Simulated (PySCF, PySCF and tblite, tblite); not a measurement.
# C₅H₁₀O₃: conformers and averaged spectra, part 3 of 4

PySCF and tblite. Atoms count from 0. Earlier steps stand in the parts before.

## 15. Single-point energy, conformer 4: PBE0/def2-TZVP

What the job is given:

```
{"job": {"xc": "PBE0", "basis": "def2-TZVP", "kind": "sp"}, "charge": 0, "multiplicity": 1}
C     -2.378287    -0.305380     0.991372
O     -1.163182     0.389043     1.062729
C     -0.669502     0.781740    -0.179172
O     -0.284341    -0.308345    -0.944316
C      0.695645    -1.135663    -0.329548
C      1.642987    -0.313287     0.540903
C      1.656859     1.106504     0.009501
O      0.360296     1.669765     0.040071
H     -3.168833     0.307937     0.517323
H     -2.287198    -1.245890     0.418924
H     -2.686402    -0.538512     2.019000
H     -1.459208     1.296302    -0.759180
H      0.209364    -1.937854     0.253990
H      1.235463    -1.609100    -1.163992
H      2.656345    -0.743029     0.534034
H      1.287507    -0.292617     1.581565
H      2.047751     1.123062    -1.026072
H      2.295977     1.761643     0.618240
```

What it wrote:

```text
coarse grid: 14888 points
cycle   1  E = -421.7541651185  dE =  1.265e+00  |g| = 9.031e-01  |ddm| = 3.074e+00
cycle   2  E = -421.6308552529  dE =  1.233e-01  |g| = 1.250e+00  |ddm| = 1.657e+00
cycle   3  E = -421.8946682193  dE = -2.638e-01  |g| = 8.376e-02  |ddm| = 1.084e+00
cycle   4  E = -421.8956640798  dE = -9.959e-04  |g| = 4.063e-02  |ddm| = 7.362e-02
cycle   5  E = -421.8959789990  dE = -3.149e-04  |g| = 1.194e-02  |ddm| = 3.332e-02
cycle   6  E = -421.8960005420  dE = -2.154e-05  |g| = 4.169e-03  |ddm| = 9.784e-03
cycle   7  E = -421.8960037539  dE = -3.212e-06  |g| = 5.351e-04  |ddm| = 3.133e-03
final grid: 143384 points
cycle   8  E = -421.8863959830  dE = -9.073e-05  |g| = 1.520e-02  |ddm| = 8.430e-02
cycle   9  E = -421.8863592315  dE =  3.675e-05  |g| = 2.102e-02  |ddm| = 2.076e-02
cycle  10  E = -421.8864368027  dE = -7.757e-05  |g| = 1.082e-03  |ddm| = 1.190e-02
cycle  11  E = -421.8864370342  dE = -2.315e-07  |g| = 3.268e-04  |ddm| = 1.417e-03
cycle  12  E = -421.8864370569  dE = -2.276e-08  |g| = 6.868e-05  |ddm| = 4.097e-04
cycle  13  E = -421.8864370576  dE = -6.918e-10  |g| = 3.058e-05  |ddm| = 7.902e-05
converged SCF energy = -421.8864370576
```

Run time: 20 s. Hardware: 1 thread of Arm Neoverse V2, shared host; peak memory 1.1 GiB.

This run: HOMO -7.55 eV, LUMO 1.23 eV; dipole 1.68 D.

## 16. Couplings, conformer 1: B3LYP/pcSseg-1+pcJ-1

What the job is given:

```
{"job": {"xc": "B3LYP", "basis": {"default": "pcSseg-1", "H": "pcJ-1"}, "nuclei": ["H", "F", "P", "Si", "B"], "kind": "j"}, "charge": 0, "multiplicity": 1}
C      2.527660    -0.237403    -0.243571
O      1.356013     0.512881    -0.405438
C      0.574318     0.602606     0.741684
O      0.078026    -0.645342     1.110864
C     -0.837732    -1.184290     0.174992
C     -1.964320    -0.198327    -0.081009
C     -1.358502     1.142207    -0.458220
O     -0.410359     1.533391     0.517874
H      3.184423     0.202954     0.531116
H      2.314561    -1.282081     0.040922
H      3.062954    -0.225731    -1.201948
H      1.170296     0.953679     1.603347
H     -0.317973    -1.425332    -0.771298
H     -1.205077    -2.124937     0.609049
H     -2.562027    -0.082328     0.837888
H     -2.631168    -0.564828    -0.877610
H     -2.113788     1.940060    -0.487396
H     -0.876062     1.089137    -1.450762
```

What it wrote:

```text
coarse grid: 14888 points
cycle   1  E = -421.9170129672  dE =  1.220e+00  |g| = 9.794e-01  |ddm| = 3.300e+00
cycle   2  E = -421.7445827864  dE =  1.724e-01  |g| = 1.404e+00  |ddm| = 1.656e+00
cycle   3  E = -422.0813516688  dE = -3.368e-01  |g| = 9.244e-02  |ddm| = 1.063e+00
cycle   4  E = -422.0826643643  dE = -1.313e-03  |g| = 3.959e-02  |ddm| = 7.832e-02
cycle   5  E = -422.0830020866  dE = -3.377e-04  |g| = 1.041e-02  |ddm| = 3.383e-02
cycle   6  E = -422.0830212400  dE = -1.915e-05  |g| = 3.464e-03  |ddm| = 8.616e-03
cycle   7  E = -422.0830233175  dE = -2.078e-06  |g| = 5.760e-04  |ddm| = 2.654e-03
final grid: 143384 points
cycle   8  E = -422.1780155973  dE = -5.178e-05  |g| = 8.561e-03  |ddm| = 2.434e-02
cycle   9  E = -422.1780018363  dE =  1.376e-05  |g| = 1.211e-02  |ddm| = 1.212e-02
cycle  10  E = -422.1780300395  dE = -2.820e-05  |g| = 8.234e-04  |ddm| = 7.387e-03
cycle  11  E = -422.1780301675  dE = -1.280e-07  |g| = 2.351e-04  |ddm| = 8.789e-04
cycle  12  E = -422.1780301778  dE = -1.033e-08  |g| = 7.027e-05  |ddm| = 2.032e-04
cycle  13  E = -422.1780301786  dE = -7.751e-10  |g| = 2.854e-05  |ddm| = 6.910e-05
converged SCF energy = -422.1780301786

Indirect spin-spin couplings (Hz)
  i      j    bonds     total        FC       PSO       DSO        SD
  8 H    9 H    2     -9.917    -9.778     1.910    -2.048         -
  8 H   10 H    2    -12.969   -12.743     2.109    -2.335         -
  8 H   11 H    4      0.489     0.182    -1.628     1.936         -
  8 H   12 H    6     -0.177     0.002     0.794    -0.973         -
  8 H   13 H    6     -0.201    -0.003     0.933    -1.132         -
  8 H   14 H    7     -0.210    -0.019     0.916    -1.107         -
  8 H   15 H    7     -0.207    -0.011     0.993    -1.190         -
  9 H   10 H    2    -11.760   -11.555     2.099    -2.304         -
  9 H   11 H    4      0.451     0.549     0.210    -0.308         -
  9 H   12 H    6      0.273     0.008    -1.583     1.849         -
  9 H   16 H    6     -0.221     0.010     1.115    -1.346         -
 10 H   11 H    4     -0.743    -0.457     1.413    -1.699         -
 10 H   13 H    6     -0.209    -0.028     0.842    -1.024         -
 10 H   14 H    7     -0.199     0.004     1.012    -1.215         -
 11 H   12 H    4     -1.102    -0.736     1.660    -2.026         -
 11 H   13 H    4     -0.665    -0.389     1.674    -1.951         -
 11 H   14 H    5      0.192     0.414     0.839    -1.061         -
 11 H   15 H    5      1.462     1.796     1.650    -1.984         -
 11 H   16 H    4     -0.840    -0.562     1.679    -1.958         -
 11 H   17 H    4     -1.051    -0.689     1.680    -2.042         -
 12 H   13 H    2    -12.262   -12.210     1.602    -1.654         -
 12 H   14 H    3     13.919    14.299     2.136    -2.516         -
 12 H   15 H    3      3.003     2.958    -0.093     0.138         -
 12 H   16 H    4     -0.762    -0.510     1.309    -1.560         -
 13 H   14 H    3      5.747     5.756    -0.060     0.052         -
 13 H   15 H    3      1.585     1.682     0.405    -0.502         -
 13 H   16 H    4      1.701     1.948     1.533    -1.781         -
 13 H   17 H    4     -0.768    -0.515     1.316    -1.569         -
 14 H   15 H    2    -14.209   -14.219     1.944    -1.933         -
 14 H   16 H    3      5.867     5.874    -0.062     0.056         -
 14 H   17 H    3     14.034    14.417     2.160    -2.543         -
 15 H   16 H    3      1.500     1.600     0.426    -0.526         -
 15 H   17 H    3      3.039     3.001    -0.048     0.086         -
 16 H   17 H    2    -12.411   -12.347     1.664    -1.728         -
```

It took 33 s on 1 thread of Arm Neoverse V2, shared host; peak memory 1 GiB.

In short: HOMO -7.34 eV, LUMO 1.16 eV; dipole 1.75 D.

## 17. Couplings, conformer 2: B3LYP/pcSseg-1+pcJ-1

What the job is given:

```
{"job": {"xc": "B3LYP", "basis": {"default": "pcSseg-1", "H": "pcJ-1"}, "nuclei": ["H", "F", "P", "Si", "B"], "kind": "j"}, "charge": 0, "multiplicity": 1}
C      2.616574     0.315697     0.563626
O      2.030641     0.357901    -0.720077
C      0.689595     0.173295    -0.761770
O      0.051546     1.177204    -0.031049
C     -1.350955     1.060956    -0.043615
C     -1.774841    -0.300450     0.481362
C     -1.009506    -1.361344    -0.291604
O      0.370905    -1.089808    -0.259962
H      2.464280    -0.665255     1.039948
H      3.690844     0.487505     0.420041
H      2.205350     1.101468     1.216094
H      0.381870     0.237782    -1.829756
H     -1.745916     1.883823     0.568871
H     -1.732297     1.201344    -1.077321
H     -2.861828    -0.442514     0.374069
H     -1.522214    -0.374648     1.551101
H     -1.364509    -1.390609    -1.343697
H     -1.148297    -2.366027     0.132084
```

What it wrote:

```text
coarse grid: 14888 points
cycle   1  E = -421.9132646635  dE =  1.240e+00  |g| = 9.864e-01  |ddm| = 3.272e+00
cycle   2  E = -421.7194927771  dE =  1.938e-01  |g| = 1.448e+00  |ddm| = 1.768e+00
cycle   3  E = -422.0802994319  dE = -3.608e-01  |g| = 9.828e-02  |ddm| = 1.164e+00
cycle   4  E = -422.0817943716  dE = -1.495e-03  |g| = 4.456e-02  |ddm| = 9.443e-02
cycle   5  E = -422.0822398964  dE = -4.455e-04  |g| = 1.067e-02  |ddm| = 4.052e-02
cycle   6  E = -422.0822605969  dE = -2.070e-05  |g| = 2.964e-03  |ddm| = 8.079e-03
cycle   7  E = -422.0822619604  dE = -1.364e-06  |g| = 7.746e-04  |ddm| = 2.120e-03
final grid: 143384 points
cycle   8  E = -422.1768974210  dE = -5.680e-05  |g| = 8.057e-03  |ddm| = 2.604e-02
cycle   9  E = -422.1768853912  dE =  1.203e-05  |g| = 1.137e-02  |ddm| = 1.151e-02
cycle  10  E = -422.1769103089  dE = -2.492e-05  |g| = 8.816e-04  |ddm| = 6.852e-03
cycle  11  E = -422.1769104619  dE = -1.530e-07  |g| = 2.208e-04  |ddm| = 9.613e-04
cycle  12  E = -422.1769104718  dE = -9.878e-09  |g| = 4.471e-05  |ddm| = 1.911e-04
cycle  13  E = -422.1769104721  dE = -3.281e-10  |g| = 2.008e-05  |ddm| = 5.025e-05
converged SCF energy = -422.1769104721

Indirect spin-spin couplings (Hz)
  i      j    bonds     total        FC       PSO       DSO        SD
  8 H    9 H    2    -12.104   -11.902     2.130    -2.332         -
  8 H   10 H    2     -9.732    -9.619     1.914    -2.027         -
  8 H   11 H    4     -1.130    -0.774     1.626    -1.982         -
  8 H   13 H    6     -0.234    -0.005     1.061    -1.289         -
  8 H   14 H    7     -0.160    -0.008     0.751    -0.903         -
  9 H   10 H    2    -12.146   -11.945     2.127    -2.328         -
  9 H   11 H    4     -1.058    -0.780     1.646    -1.924         -
  9 H   14 H    7     -0.211    -0.017     0.981    -1.175         -
 10 H   11 H    4     -1.136    -0.780     1.623    -1.980         -
 10 H   14 H    7     -0.160    -0.008     0.751    -0.902         -
 10 H   16 H    6     -0.234    -0.005     1.059    -1.288         -
 10 H   17 H    6     -0.151     0.021     0.720    -0.893         -
 11 H   12 H    4     -0.855    -0.582     1.388    -1.661         -
 11 H   13 H    4      0.230    -0.078    -1.722     2.030         -
 11 H   15 H    5     -0.314    -0.017     1.411    -1.708         -
 11 H   16 H    4      0.227    -0.084    -1.736     2.047         -
 11 H   17 H    4     -0.851    -0.578     1.384    -1.657         -
 12 H   13 H    2    -13.119   -13.030     1.654    -1.743         -
 12 H   14 H    3      1.432     1.535     0.431    -0.534         -
 12 H   15 H    3      5.472     5.490    -0.028     0.010         -
 12 H   16 H    4     -0.712    -0.452     1.330    -1.591         -
 12 H   17 H    4      2.445     2.691     1.553    -1.799         -
 13 H   14 H    3      2.782     2.760    -0.019     0.041         -
 13 H   15 H    3     13.200    13.597     2.186    -2.583         -
 13 H   16 H    4     -0.155    -0.346    -1.270     1.461         -
 13 H   17 H    4     -0.714    -0.454     1.329    -1.589         -
 14 H   15 H    2    -14.193   -14.202     1.971    -1.962         -
 14 H   16 H    3      2.757     2.736    -0.015     0.036         -
 14 H   17 H    3      1.441     1.544     0.429    -0.532         -
 15 H   16 H    3     13.195    13.592     2.186    -2.584         -
 15 H   17 H    3      5.449     5.468    -0.025     0.006         -
 16 H   17 H    2    -13.113   -13.024     1.654    -1.743         -
```

Run time: 32 s. Hardware: 1 thread of Arm Neoverse V2, shared host; peak memory 1 GiB.

This run: HOMO -7.42 eV, LUMO 1.08 eV; dipole 2.60 D.

## 18. Couplings, conformer 3: B3LYP/pcSseg-1+pcJ-1

What the job is given:

```
{"job": {"xc": "B3LYP", "basis": {"default": "pcSseg-1", "H": "pcJ-1"}, "nuclei": ["H", "F", "P", "Si", "B"], "kind": "j"}, "charge": 0, "multiplicity": 1}
C      2.473406     0.155603    -0.476359
O      1.310442     0.568958     0.185121
C      0.547981    -0.470667     0.710321
O      0.108585    -1.331500    -0.298259
C     -1.173765    -1.027602    -0.813104
C     -1.447401     0.465343    -0.774256
C     -1.327475     0.937869     0.673249
O     -0.486189     0.071066     1.424117
H      2.244666    -0.490727    -1.340941
H      2.992718     1.058685    -0.824640
H      3.149623    -0.399987     0.202305
H      1.155163    -1.081948     1.403816
H     -1.203084    -1.416596    -1.841476
H     -1.943586    -1.567425    -0.229301
H     -2.448501     0.683026    -1.176544
H     -0.710047     0.980503    -1.407025
H     -2.301668     0.899715     1.183587
H     -0.949627     1.971999     0.729812
```

What it wrote:

```text
coarse grid: 14888 points
cycle   1  E = -421.9103829301  dE =  1.213e+00  |g| = 9.811e-01  |ddm| = 3.276e+00
cycle   2  E = -421.7352112388  dE =  1.752e-01  |g| = 1.411e+00  |ddm| = 1.635e+00
cycle   3  E = -422.0748555602  dE = -3.396e-01  |g| = 9.336e-02  |ddm| = 1.051e+00
cycle   4  E = -422.0762026614  dE = -1.347e-03  |g| = 3.986e-02  |ddm| = 8.006e-02
cycle   5  E = -422.0765387333  dE = -3.361e-04  |g| = 1.046e-02  |ddm| = 3.365e-02
cycle   6  E = -422.0765572273  dE = -1.849e-05  |g| = 3.464e-03  |ddm| = 8.251e-03
cycle   7  E = -422.0765593330  dE = -2.106e-06  |g| = 5.776e-04  |ddm| = 2.666e-03
final grid: 143384 points
cycle   8  E = -422.1722024099  dE = -5.680e-05  |g| = 8.419e-03  |ddm| = 2.357e-02
cycle   9  E = -422.1721891784  dE =  1.323e-05  |g| = 1.190e-02  |ddm| = 1.218e-02
cycle  10  E = -422.1722166273  dE = -2.745e-05  |g| = 9.092e-04  |ddm| = 7.274e-03
cycle  11  E = -422.1722167789  dE = -1.516e-07  |g| = 2.597e-04  |ddm| = 9.053e-04
cycle  12  E = -422.1722167903  dE = -1.141e-08  |g| = 9.418e-05  |ddm| = 2.230e-04
cycle  13  E = -422.1722167917  dE = -1.422e-09  |g| = 2.973e-05  |ddm| = 8.653e-05
cycle  14  E = -422.1722167919  dE = -1.527e-10  |g| = 4.269e-06  |ddm| = 2.319e-05
converged SCF energy = -422.1722167919

Indirect spin-spin couplings (Hz)
  i      j    bonds     total        FC       PSO       DSO        SD
  8 H    9 H    2    -11.727   -11.524     2.109    -2.312         -
  8 H   10 H    2     -9.840    -9.704     1.922    -2.058         -
  8 H   11 H    4      0.455     0.578     0.359    -0.483         -
  8 H   13 H    6     -0.220    -0.039     0.914    -1.095         -
  8 H   16 H    6     -0.219     0.013     1.109    -1.340         -
  8 H   17 H    6     -0.179    -0.004     0.687    -0.863         -
  9 H   10 H    2    -12.813   -12.588     2.104    -2.328         -
  9 H   11 H    4     -0.762    -0.480     1.400    -1.682         -
  9 H   12 H    6     -0.157    -0.003     0.630    -0.784         -
  9 H   13 H    6     -0.255    -0.020     1.180    -1.415         -
  9 H   14 H    7     -0.159    -0.005     0.760    -0.914         -
 10 H   11 H    4      0.534     0.241    -1.573     1.866         -
 10 H   12 H    6     -0.182    -0.004     0.797    -0.975         -
 10 H   13 H    6     -0.220    -0.010     1.027    -1.237         -
 10 H   15 H    7     -0.151     0.015     0.793    -0.958         -
 11 H   12 H    4     -0.414    -0.127     1.762    -2.050         -
 11 H   13 H    4     -0.737    -0.506     0.887    -1.118         -
 11 H   14 H    5      1.019     1.356     1.707    -2.044         -
 11 H   15 H    5     -0.302     0.032     1.507    -1.841         -
 11 H   16 H    4     -0.681    -0.397     1.672    -1.955         -
 11 H   17 H    4     -0.947    -0.625     1.537    -1.859         -
 12 H   13 H    2    -11.606   -11.531     1.668    -1.742         -
 12 H   14 H    3      2.394     2.458     0.222    -0.285         -
 12 H   15 H    3      5.157     5.174    -0.056     0.039         -
 12 H   16 H    4     -0.784    -0.539     1.308    -1.553         -
 12 H   17 H    4      1.474     1.728     1.512    -1.765         -
 13 H   14 H    3      2.689     2.695     0.074    -0.079         -
 13 H   15 H    3     15.093    15.481     2.161    -2.550         -
 13 H   17 H    4     -0.646    -0.368     1.499    -1.777         -
 14 H   15 H    2    -14.454   -14.482     1.822    -1.795         -
 14 H   16 H    3      9.507     9.429    -0.368     0.446         -
 14 H   17 H    3      0.553     0.731     0.896    -1.074         -
 15 H   16 H    3     11.928    12.291     1.943    -2.305         -
 15 H   17 H    3     10.025     9.919    -0.662     0.767         -
 16 H   17 H    2    -10.974   -10.892     1.744    -1.826         -
```

It took 36 s on 1 thread of Arm Neoverse V2, shared host; peak memory 1 GiB.

In short: HOMO -7.33 eV, LUMO 1.12 eV; dipole 1.65 D.

## 19. Couplings, conformer 4: B3LYP/pcSseg-1+pcJ-1

What the job is given:

```
{"job": {"xc": "B3LYP", "basis": {"default": "pcSseg-1", "H": "pcJ-1"}, "nuclei": ["H", "F", "P", "Si", "B"], "kind": "j"}, "charge": 0, "multiplicity": 1}
C     -2.378287    -0.305380     0.991372
O     -1.163182     0.389043     1.062729
C     -0.669502     0.781740    -0.179172
O     -0.284341    -0.308345    -0.944316
C      0.695645    -1.135663    -0.329548
C      1.642987    -0.313287     0.540903
C      1.656859     1.106504     0.009501
O      0.360296     1.669765     0.040071
H     -3.168833     0.307937     0.517323
H     -2.287198    -1.245890     0.418924
H     -2.686402    -0.538512     2.019000
H     -1.459208     1.296302    -0.759180
H      0.209364    -1.937854     0.253990
H      1.235463    -1.609100    -1.163992
H      2.656345    -0.743029     0.534034
H      1.287507    -0.292617     1.581565
H      2.047751     1.123062    -1.026072
H      2.295977     1.761643     0.618240
```

What it wrote:

```text
coarse grid: 14888 points
cycle   1  E = -421.9090968737  dE =  1.218e+00  |g| = 9.830e-01  |ddm| = 3.288e+00
cycle   2  E = -421.7311172251  dE =  1.780e-01  |g| = 1.417e+00  |ddm| = 1.664e+00
cycle   3  E = -422.0743629431  dE = -3.432e-01  |g| = 9.770e-02  |ddm| = 1.074e+00
cycle   4  E = -422.0757797850  dE = -1.417e-03  |g| = 4.552e-02  |ddm| = 8.599e-02
cycle   5  E = -422.0761825188  dE = -4.027e-04  |g| = 1.318e-02  |ddm| = 3.741e-02
cycle   6  E = -422.0762071427  dE = -2.462e-05  |g| = 5.326e-03  |ddm| = 1.099e-02
cycle   7  E = -422.0762124753  dE = -5.333e-06  |g| = 4.596e-04  |ddm| = 3.899e-03
final grid: 143384 points
cycle   8  E = -422.1715057820  dE = -5.452e-05  |g| = 8.607e-03  |ddm| = 2.550e-02
cycle   9  E = -422.1714921885  dE =  1.359e-05  |g| = 1.212e-02  |ddm| = 1.241e-02
cycle  10  E = -422.1715205841  dE = -2.840e-05  |g| = 8.247e-04  |ddm| = 7.279e-03
cycle  11  E = -422.1715207130  dE = -1.289e-07  |g| = 2.394e-04  |ddm| = 9.124e-04
cycle  12  E = -422.1715207243  dE = -1.137e-08  |g| = 4.856e-05  |ddm| = 2.136e-04
cycle  13  E = -422.1715207247  dE = -3.323e-10  |g| = 2.340e-05  |ddm| = 4.561e-05
converged SCF energy = -422.1715207247

Indirect spin-spin couplings (Hz)
  i      j    bonds     total        FC       PSO       DSO        SD
  8 H    9 H    2     -9.920    -9.786     1.886    -2.020         -
  8 H   10 H    2    -13.089   -12.867     2.108    -2.330         -
  8 H   11 H    4      0.465     0.130    -1.751     2.086         -
  8 H   12 H    6     -0.159     0.002     0.678    -0.839         -
  8 H   13 H    6     -0.217    -0.000     1.072    -1.289         -
  8 H   16 H    6     -0.240    -0.039     0.938    -1.139         -
  8 H   17 H    6     -0.210    -0.006     0.971    -1.175         -
  9 H   10 H    2    -11.695   -11.495     2.076    -2.276         -
  9 H   11 H    4      0.502     0.583     0.133    -0.214         -
  9 H   12 H    6      0.290    -0.078    -1.963     2.330         -
  9 H   16 H    6     -0.211    -0.017     0.878    -1.072         -
  9 H   17 H    6     -0.219     0.001     1.040    -1.260         -
 10 H   11 H    4     -0.727    -0.442     1.395    -1.680         -
 10 H   13 H    6     -0.245    -0.034     1.033    -1.244         -
 10 H   14 H    7     -0.162    -0.007     0.775    -0.931         -
 10 H   16 H    6     -0.226    -0.004     1.099    -1.321         -
 11 H   12 H    4     -0.938    -0.611     1.527    -1.854         -
 11 H   13 H    4     -0.518    -0.241     1.652    -1.930         -
 11 H   14 H    5      0.984     1.320     1.702    -2.038         -
 11 H   15 H    5     -0.302     0.032     1.506    -1.839         -
 11 H   16 H    4     -0.622    -0.397     0.850    -1.075         -
 11 H   17 H    4     -0.553    -0.264     1.763    -2.052         -
 12 H   13 H    2    -11.294   -11.228     1.655    -1.721         -
 12 H   14 H    3      0.538     0.709     0.838    -1.008         -
 12 H   15 H    3      9.977     9.875    -0.668     0.770         -
 12 H   16 H    4     -0.630    -0.354     1.477    -1.754         -
 12 H   17 H    4      1.461     1.713     1.508    -1.761         -
 13 H   14 H    3      9.537     9.460    -0.362     0.439         -
 13 H   15 H    3     12.311    12.674     1.954    -2.317         -
 13 H   17 H    4     -0.784    -0.539     1.308    -1.554         -
 14 H   15 H    2    -14.418   -14.438     1.845    -1.825         -
 14 H   16 H    3      2.393     2.409     0.118    -0.135         -
 14 H   17 H    3      2.463     2.529     0.235    -0.301         -
 15 H   16 H    3     14.845    15.235     2.182    -2.572         -
 15 H   17 H    3      5.068     5.086    -0.024     0.006         -
 16 H   17 H    2    -11.519   -11.442     1.693    -1.770         -
```

It took 39 s on 1 thread of Arm Neoverse V2, shared host; peak memory 1 GiB.

This run: HOMO -7.26 eV, LUMO 1.07 eV; dipole 1.81 D.

(Continued in part 4 of 4.)
